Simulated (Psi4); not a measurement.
# [SiF3]− (SMILES F[Si-](F)F) at B97-1-D3(BJ)/cc-pVTZ, part 2 of 2

Psi4 1.11. The steps go on from the part before.

## Step 3: Doublet [SiF3]2−

File input.in:

```
memory 1600 mb

molecule mol {
  -2 2
  Si
  F 1 R2
  F 1 R3 2 A3
  F 1 R4 2 A4 3 D4

  R2 = 1.693461
  R3 = 1.695855
  A3 = 93.73622
  R4 = 1.696936
  A4 = 93.64187
  D4 = 93.9837
}

set {
  basis     cc-pVTZ
  reference uks
  scf_type  pk
}

result, w = energy("b97-1-d3bj2b", return_wfn=True)
oeprop(w, "WIBERG_LOWDIN_INDICES", "LOWDIN_CHARGES", "ESP_AT_NUCLEI", "NO_OCCUPATIONS", "MULTIPOLE(3)", title="B97-1-D3BJ2B")
```

On the command line:

```bash
$ psi4 -n 1 input.in input.out
```

input.out:

```text
Psi4 1.11 release

   => Loading Basis Set <=

    Name: CC-PVTZ
    Role: ORBITAL
    Keyword: BASIS

   => B97-1-D3(BJ): Empirical Dispersion <=

        s6 =       1.000000
        s8 =       0.481400
        a1 =       0.000000
        a2 =       6.227900

         ---------------------------------------------------------
                                   SCF
                              UKS Reference
                        1 Threads,   1525 MiB Core
         ---------------------------------------------------------

  ==> Geometry <==

    Molecular point group: c1
    Full point group: C1

    Geometry (in Angstrom), charge = -2, multiplicity = 2:

       Center              X                  Y                   Z               Mass
    ------------   -----------------  -----------------  -----------------  -----------------
         SI          -0.377726563635    -0.352054804480    -0.329823100918    27.976926534650
         F           -0.377726563635    -0.352054804480     1.363637899082    18.998403162730
         F           -0.377726563635     1.340195866424    -0.440330330771    18.998403162730
         F            1.311690840013    -0.469707416930    -0.437612187243    18.998403162730

  Running in c1 symmetry.

  Rotational constants: A =      0.22874  B =      0.22814  C =      0.14498 [cm^-1]
  Rotational constants: A =   6857.55299  B =   6839.44242  C =   4346.49815 [MHz]
  Nuclear repulsion =  169.961183804662738

  Charge       = -2
  Multiplicity = 2
  Electrons    = 43
  Nalpha       = 22
  Nbeta        = 21

  ==> Algorithm <==

  SCF Algorithm Type is PK.
  DIIS enabled.
  MOM disabled.
  Fractional occupation disabled.
  Guess Type is SAD.
  Energy threshold   = 1.00e-06
  Density threshold  = 1.00e-06
  Integral threshold = 1.00e-12

  ==> Primary Basis <==

  Basis Set: CC-PVTZ
    Blend: CC-PVTZ
    Number of shells: 42
    Number of basis functions: 124
    Number of Cartesian functions: 144
    Spherical Harmonics?: true
    Max angular momentum: 3

  ==> DFT Potential <==

   => LibXC <=

    Version 7.1.2

   => Composite Functional: B97-1-D3BJ2B <=

    B97-1-d3bj2b Hyb-GGA Exchange-Correlation Functional

    Deriv               =              1
    GGA                 =           TRUE
    Meta                =          FALSE

    Exchange Hybrid     =           TRUE
    MP2 Hybrid          =          FALSE

   => Exchange-Correlation Functionals <=

    1.0000       Becke 97-1

   => Exact (HF) Exchange <=

    0.2100               HF

   => LibXC Density Thresholds  <==

    XC_HYB_GGA_XC_B97_1:  1.00E-14

   => Molecular Quadrature <=

    Radial Scheme          =       TREUTLER
    Pruning Scheme         =           NONE
    Nuclear Scheme         =       TREUTLER

    Blocking Scheme        =         OCTREE
    BS radius alpha        =              1
    Pruning alpha          =              1
    Radial Points          =             75
    Spherical Points       =            302
    Total Points           =          87442
    Total Blocks           =            716
    Max Points             =            256
    Max Functions          =            124
    Weights Tolerance      =       1.00E-15

  ==> Integral Setup <==

  Using in-core PK algorithm.
   Calculation information:
      Number of atoms:                   4
      Number of AO shells:              42
      Number of primitives:            138
      Number of atomic orbitals:       144
      Number of basis functions:       124

      Integral cutoff                 1.00e-12
      Number of threads:                 1

  Performing in-core PK
  Using 60070250 doubles for integral storage.
  We computed 379556 shell quartets total.
  Whereas there are 408156 unique shell quartets.

  ==> DiskJK: Disk-Based J/K Matrices <==

    J tasked:                  Yes
    K tasked:                  Yes
    wK tasked:                  No
    Memory [MiB]:             1029
    Schwarz Cutoff:          1E-12

  Cached 33.4% of DFT collocation blocks in 0.078 [GiB].

  Minimum eigenvalue in the overlap matrix is 5.5856180071E-03.
  Reciprocal condition number of the overlap matrix is 1.4251214585E-03.
    Using symmetric orthogonalization.

  ==> Pre-Iterations <==

  SCF Guess: Superposition of Atomic Densities via on-the-fly atomic UHF (no occupation information).

   -------------------------
    Irrep   Nso     Nmo
   -------------------------
     A        124     124
   -------------------------
    Total     124     124
   -------------------------

  ==> Iterations <==

                        Total Energy        Delta E     RMS |[F,P]|

   @UKS iter SAD:  -588.40713496514024   -5.88407e+02   0.00000e+00
   @UKS iter   1:  -588.64998692614370   -2.42852e-01   6.98334e-03 DIIS/ADIIS
   @UKS iter   2:  -588.49376062553301    1.56226e-01   9.97867e-03 DIIS/ADIIS
   @UKS iter   3:  -588.93426791347758   -4.40507e-01   9.79535e-04 DIIS/ADIIS
   @UKS iter   4:  -588.94085925110710   -6.59134e-03   1.63820e-04 DIIS/ADIIS
   @UKS iter   5:  -588.94103405465739   -1.74804e-04   4.08060e-05 DIIS
   @UKS iter   6:  -588.94104612956949   -1.20749e-05   2.92656e-05 DIIS
   @UKS iter   7:  -588.94105145483650   -5.32527e-06   7.86131e-06 DIIS
   @UKS iter   8:  -588.94105307984148   -1.62500e-06   2.28926e-06 DIIS
   @UKS iter   9:  -588.94105418532865   -1.10549e-06   2.16797e-06 DIIS
   @UKS iter  10:  -588.94105470699049   -5.21662e-07   2.13087e-06 DIIS
   @UKS iter  11:  -588.94105532054573   -6.13555e-07   2.16791e-06 DIIS
   @UKS iter  12:  -588.94104792959490    7.39095e-06   2.15980e-06 DIIS
   @UKS iter  13:  -588.94103756192612    1.03677e-05   2.74233e-06 DIIS
   @UKS iter  14:  -588.94103844454139   -8.82615e-07   2.43679e-06 DIIS
   @UKS iter  15:  -588.94103186416748    6.58037e-06   6.47688e-06 DIIS
   @UKS iter  16:  -588.94103184216715    2.20003e-08   6.82897e-06 DIIS
   @UKS iter  17:  -588.94103148609349    3.56074e-07   6.54039e-06 DIIS
   @UKS iter  18:  -588.94103073535086    7.50743e-07   5.87434e-06 DIIS
   @UKS iter  19:  -588.94103101243718   -2.77086e-07   3.94862e-06 DIIS
   @UKS iter  20:  -588.94103129095367   -2.78516e-07   3.01790e-07 DIIS
  Energy and wave function converged.

  ==> Post-Iterations <==

   Electrons on quadrature grid:
      Nalpha   =   21.9999925737 ; deviation = -7.426e-06
      Nbeta    =   20.9999953616 ; deviation = -4.638e-06
      Ntotal   =   42.9999879353 ; deviation = -1.206e-05

   @Spin Contamination Metric:   2.079316678E-03
   @S^2 Expected:                7.500000000E-01
   @S^2 Observed:                7.520793167E-01
   @S   Expected:                5.000000000E-01
   @S   Observed:                5.000000000E-01

    Orbital Energies [Eh]
    ---------------------

    Alpha Occupied:

       1A    -65.717743     2A    -24.216695     3A    -24.215988
       4A    -24.210948     5A     -4.855543     6A     -3.204082
       7A     -3.202372     8A     -3.199240     9A     -0.736216
      10A     -0.710294    11A     -0.706392    12A     -0.103258
      13A     -0.027742    14A     -0.025928    15A     -0.002732
      16A      0.018062    17A      0.018834    18A      0.049604
      19A      0.052352    20A      0.059892    21A      0.211972
      22A      0.390759

    Alpha Virtual:

      23A      0.441991    24A      0.518169    25A      0.614416
      26A      0.670991    27A      0.671872    28A      0.760897
      29A      0.761135    30A      0.769564    31A      0.784197
      32A      0.851263    33A      0.852486    34A      1.117372
      35A      1.154692    36A      1.156895    37A      1.234992
      38A      1.235229    39A      1.296777    40A      1.298690
      41A      1.344695    42A      1.346715    43A      1.412732
      44A      1.413580    45A      1.414903    46A      1.486805
      47A      1.489658    48A      1.490781    49A      1.540054
      50A      1.614707    51A      1.616857    52A      1.756307
      53A      1.804771    54A      1.806236    55A      2.059850
      56A      2.060587    57A      2.063444    58A      2.412080
      59A      2.415118    60A      2.444656    61A      2.463414
      62A      2.468332    63A      2.471418    64A      2.612883
      65A      2.757473    66A      2.760622    67A      2.783500
      68A      2.886576    69A      2.926665    70A      2.929825
      71A      3.089279    72A      3.120229    73A      3.121337
      74A      3.300774    75A      3.305388    76A      3.954540
      77A      5.064972    78A      5.065248    79A      5.092361
      80A      5.110493    81A      5.121602    82A      5.121898
      83A      5.453810    84A      5.486472    85A      5.488034
      86A      7.291689    87A      7.299376    88A      7.302576
      89A      7.307199    90A      7.308088    91A      7.319321
      92A      7.320005    93A      7.321386    94A      7.322624
      95A      7.325502    96A      7.327533    97A      7.332445
      98A      7.336691    99A      7.337517   100A      7.361298
     101A      7.366875   102A      7.381842   103A      7.395116
     104A      7.398434   105A      7.401243   106A      7.401961
     107A      8.716764   108A      8.719960   109A      8.743529
     110A      8.769372   111A      8.772278   112A      8.808716
     113A      8.913409   114A      8.914724   115A      8.919732
     116A      9.058402   117A      9.097260   118A      9.098975
     119A      9.151202   120A      9.151940   121A      9.176747
     122A     11.305775   123A     11.333911   124A     11.337176

    Beta Occupied:

       1A    -65.716858     2A    -24.215272     3A    -24.214546
       4A    -24.209059     5A     -4.854770     6A     -3.203623
       7A     -3.199143     8A     -3.198755     9A     -0.732949
      10A     -0.707237    11A     -0.702519    12A     -0.099651
      13A     -0.026039    14A     -0.020549    15A      0.001309
      16A      0.022809    17A      0.023214    18A      0.051060
      19A      0.057196    20A      0.064585    21A      0.231054

    Beta Virtual:

      22A      0.446774    23A      0.460730    24A      0.519720
      25A      0.620333    26A      0.674908    27A      0.687327
      28A      0.774569    29A      0.778701    30A      0.784943
      31A      0.788399    32A      0.858737    33A      0.868553
      34A      1.119558    35A      1.159281    36A      1.163106
      37A      1.236345    38A      1.238151    39A      1.298826
      40A      1.300303    41A      1.346760    42A      1.351787
      43A      1.419856    44A      1.421898    45A      1.425762
      46A      1.491564    47A      1.495314    48A      1.504227
      49A      1.555301    50A      1.617599    51A      1.628851
      52A      1.768909    53A      1.811025    54A      1.814075
      55A      2.062278    56A      2.062820    57A      2.067562
      58A      2.413063    59A      2.416068    60A      2.445528
      61A      2.466993    62A      2.471588    63A      2.472989
      64A      2.616437    65A      2.759582    66A      2.765515
      67A      2.789820    68A      2.887893    69A      2.928977
      70A      2.937561    71A      3.090664    72A      3.122347
      73A      3.123581    74A      3.302603    75A      3.309801
      76A      3.956127    77A      5.067691    78A      5.067981
      79A      5.095586    80A      5.112897    81A      5.122672
      82A      5.126906    83A      5.457703    84A      5.488883
      85A      5.490604    86A      7.293081    87A      7.300981
      88A      7.303941    89A      7.308289    90A      7.309640
      91A      7.321493    92A      7.322199    93A      7.323636
      94A      7.324806    95A      7.327371    96A      7.329259
      97A      7.333783    98A      7.338819    99A      7.338994
     100A      7.363446   101A      7.368832   102A      7.383012
     103A      7.396274   104A      7.400566   105A      7.403294
     106A      7.403544   107A      8.721067   108A      8.723729
     109A      8.747372   110A      8.773404   111A      8.776364
     112A      8.813077   113A      8.915198   114A      8.919463
     115A      8.923885   116A      9.060532   117A      9.099029
     118A      9.102093   119A      9.154285   120A      9.155041
     121A      9.179805   122A     11.308923   123A     11.336921
     124A     11.340480

    Final Occupation by Irrep:
              A
    DOCC [    21 ]
    SOCC [     1 ]
    NA   [    22 ]
    NB   [    21 ]

  @UKS Final Energy:  -588.94103129095367

   => Energetics <=

    Nuclear Repulsion Energy =            169.9611838046627383
    One-Electron Energy =               -1178.6961760861227049
    Two-Electron Energy =                 461.8666303327628384
    DFT Exchange-Correlation Energy =     -42.0699492231272458
    Empirical Dispersion Energy =          -0.0027201191291868
    VV10 Nonlocal Energy =                  0.0000000000000000
    Total Energy =                       -588.9410312909535605

  UHF NO Occupations:
  HONO-2 :   20  A 1.9999471
  HONO-1 :   21  A 1.9990740
  HONO-0 :   22  A 1.0000000
  LUNO+0 :   23  A 0.0009260
  LUNO+1 :   24  A 0.0000529
  LUNO+2 :   25  A 0.0000177
  LUNO+3 :   26  A 0.0000145

Computation Completed

Properties will be evaluated at   0.000000,   0.000000,   0.000000 [a0]

Properties computed using the SCF density matrix

 Multipole Moments:

 ------------------------------------------------------------------------------------
     Multipole            Electronic (a.u.)      Nuclear  (a.u.)        Total (a.u.)
 ------------------------------------------------------------------------------------

 L = 1.  Multiply by 2.5417464519 to convert [e a0] to [Debye]
 Dipole X            :          1.7848888           -0.5329641            1.2519247
 Dipole Y            :          1.5157733           -0.4967418            1.0190315
 Dipole Z            :          1.4147533           -0.4653734            0.9493799
 Magnitude           :                                                    1.8727154

 ------------------------------------------------------------------------------------

	total time  =         23 seconds =       0.38 minutes

Properties will be evaluated at   0.000000,   0.000000,   0.000000 [a0]

Properties computed using the B97-1-D3BJ2B density matrix

 Multipole Moments:

 ------------------------------------------------------------------------------------
     Multipole            Electronic (a.u.)      Nuclear  (a.u.)        Total (a.u.)
 ------------------------------------------------------------------------------------

 L = 1.  Multiply by 2.5417464519 to convert [e a0] to [Debye]
 Dipole X            :          1.7848888           -0.5329641            1.2519247
 Dipole Y            :          1.5157733           -0.4967418            1.0190315
 Dipole Z            :          1.4147533           -0.4653734            0.9493799
 Magnitude           :                                                    1.8727154

 L = 2.  Multiply by 1.3450342976 to convert [e a0^2] to [Debye ang]
 Quadrupole XX       :       -105.9988170           71.6015324          -34.3972846
 Quadrupole XY       :         25.9049051          -25.1492100            0.7556951
 Quadrupole XZ       :         23.9929911          -23.4289206            0.5640704
 Quadrupole YY       :       -106.9320652           74.9974667          -31.9345985
 Quadrupole YZ       :         20.2725237          -21.9844355           -1.7119118
 Quadrupole ZZ       :       -109.0944494           77.5888748          -31.5055746
 Traceless XX        :          1.3429602           -3.1277589           -1.7847987
 Traceless YY        :          0.4097120            0.2681754            0.6778874
 Traceless ZZ        :         -1.7526722            2.8595835            1.1069113

 L = 3.  Multiply by 0.7117614979 to convert [e a0^3] to [Debye ang^2]
 Octupole XXX        :        -92.6957047          125.4291869           32.7334822
 Octupole XXY        :         57.4395041          -45.2656596           12.1738445
 Octupole XXZ        :         53.9078865          -42.1739568           11.7339297
 Octupole XYY        :         41.4986569          -30.8955458           10.6031111
 Octupole XYZ        :        -37.2687089           36.7832773           -0.4854316
 Octupole XZZ        :         46.5577156          -35.7332666           10.8244490
 Octupole YYY        :       -111.8080167          133.1323226           21.3243060
 Octupole YYZ        :         63.1797187          -47.4955957           15.6841230
 Octupole YZZ        :         47.8668583          -33.0594267           14.8074315
 Octupole ZZZ        :       -122.5435522          140.3405832           17.7970309

 ------------------------------------------------------------------------------------

 Electrostatic potentials at the nuclear coordinates:
 ---------------------------------------------
   Center     Electrostatic Potential (a.u.)
 ---------------------------------------------
    1 SI           -49.683926619704
    2  F           -27.056902297537
    3  F           -27.057804403922
    4  F           -27.065607627809
 ---------------------------------------------
  Lowdin Charges: (a.u.)
   Center  Symbol    Alpha    Beta     Spin     Total
       1    SI     8.24524  7.35208  0.89316 -1.59733
       2     F     4.58344  4.54874  0.03471 -0.13218
       3     F     4.58475  4.55008  0.03468 -0.13483
       4     F     4.58656  4.54910  0.03746 -0.13566

  Total alpha = 22.00000, Total beta = 21.00000, Total charge = -2.00000

  Wiberg Bond Indices using Orthogonal Lowdin Orbitals:

  Total Bond Index:
  Irrep: 1 Size: 4 x 4

                 1                   2                   3                   4

    1     0.00000000000000     1.60697192875697     1.60297095407622     1.61027033084970
    2     1.60697192875697     0.00000000000000     0.02964317555442     0.03338777175357
    3     1.60297095407622     0.02964317555442     0.00000000000000     0.03340607572279
    4     1.61027033084970     0.03338777175357     0.03340607572279     0.00000000000000

  Alpha Contribution:
  Irrep: 1 Size: 4 x 4

                 1                   2                   3                   4

    1     0.00000000000000     0.79675109208008     0.79474972227623     0.79900490188923
    2     0.79675109208008     0.00000000000000     0.01385684447459     0.01688800302403
    3     0.79474972227623     0.01385684447459     0.00000000000000     0.01697690346281
    4     0.79900490188923     0.01688800302403     0.01697690346281     0.00000000000000

  Beta Contribution:
  Irrep: 1 Size: 4 x 4

                 1                   2                   3                   4

    1     0.00000000000000     0.81022083667689     0.80822123179999     0.81126542896047
    2     0.81022083667689     0.00000000000000     0.01578633107983     0.01649976872955
    3     0.80822123179999     0.01578633107983     0.00000000000000     0.01642917225998
    4     0.81126542896047     0.01649976872955     0.01642917225998     0.00000000000000

  Atomic Valences:

 #  #
 Irrep: 1
      1:    4.820213213682885
      2:    1.670002876064967
      3:    1.666020205353433
      4:    1.677064178326066

  Natural Orbital Occupations:

  Alpha Occupations:
  HONO-2 :   20  A    1.000
  HONO-1 :   21  A    1.000
  HONO-0 :   22  A    1.000
  LUNO+0 :   23  A    0.000
  LUNO+1 :   24  A    0.000
  LUNO+2 :   25  A    0.000
  LUNO+3 :   26  A    0.000

  Beta Occupations:
  HONO-2 :   19  A    1.000
  HONO-1 :   20  A    1.000
  HONO-0 :   21  A    1.000
  LUNO+0 :   22  A    0.000
  LUNO+1 :   23  A    0.000
  LUNO+2 :   24  A    0.000
  LUNO+3 :   25  A    0.000

  Total Occupations:
  HONO-2 :   19  A    2.000
  HONO-1 :   20  A    2.000
  HONO-0 :   21  A    2.000
  LUNO+0 :   22  A    1.000
  LUNO+1 :   23  A    0.000
  LUNO+2 :   24  A    0.000
  LUNO+3 :   25  A    0.000

    Psi4 run time: 0:00:22.94
```

Run time: 24 s. Hardware: 1 thread of Intel Xeon Platinum 8488C (Sapphire Rapids), shared host; peak memory 0.94 GiB.

Atomic charges (e):

```
atom  Löwdin
 Si1  -1.597
  F2  -0.132
  F3  -0.135
  F4  -0.136
```

## Step 4: What came out

This closing draws on all 2 parts.

At B97-1-D3(BJ)/cc-pVTZ:

| quantity | value |
| --- | --- |
| singlet [SiF3]−: total energy | -589.25326 Eh |
| singlet [SiF3]−: HOMO energy | -0.43 eV |
| singlet [SiF3]−: LUMO energy | 6.39 eV |
| singlet [SiF3]−: HOMO–LUMO gap (to an unbound level, set by the basis) | 6.81 eV |
| singlet [SiF3]−: dispersion energy | -7.14 kJ/mol |
| doublet [SiF3]2−: total energy | -588.94103 Eh |
| doublet [SiF3]2−: HOMO energy (highest over α and β) | 10.63 eV |
| doublet [SiF3]2−: LUMO energy (lowest over α and β) | 12.03 eV |
| doublet [SiF3]2−: dispersion energy | -7.14 kJ/mol |
| doublet [SiF3]2−: ⟨S²⟩ | 0.752 |
| vertical electron affinity (to the doublet dianion) | -8.496 eV |

In words: The dianion lies 8.50 eV (820 kJ/mol) above the anion: the electron isn't bound at this level, and such a value depends on the basis. Without diffuse functions anions come out too high. The HOMO (doublet [SiF3]2−) lies at positive energy, 10.63 eV; only total energies tell whether the electron is bound.
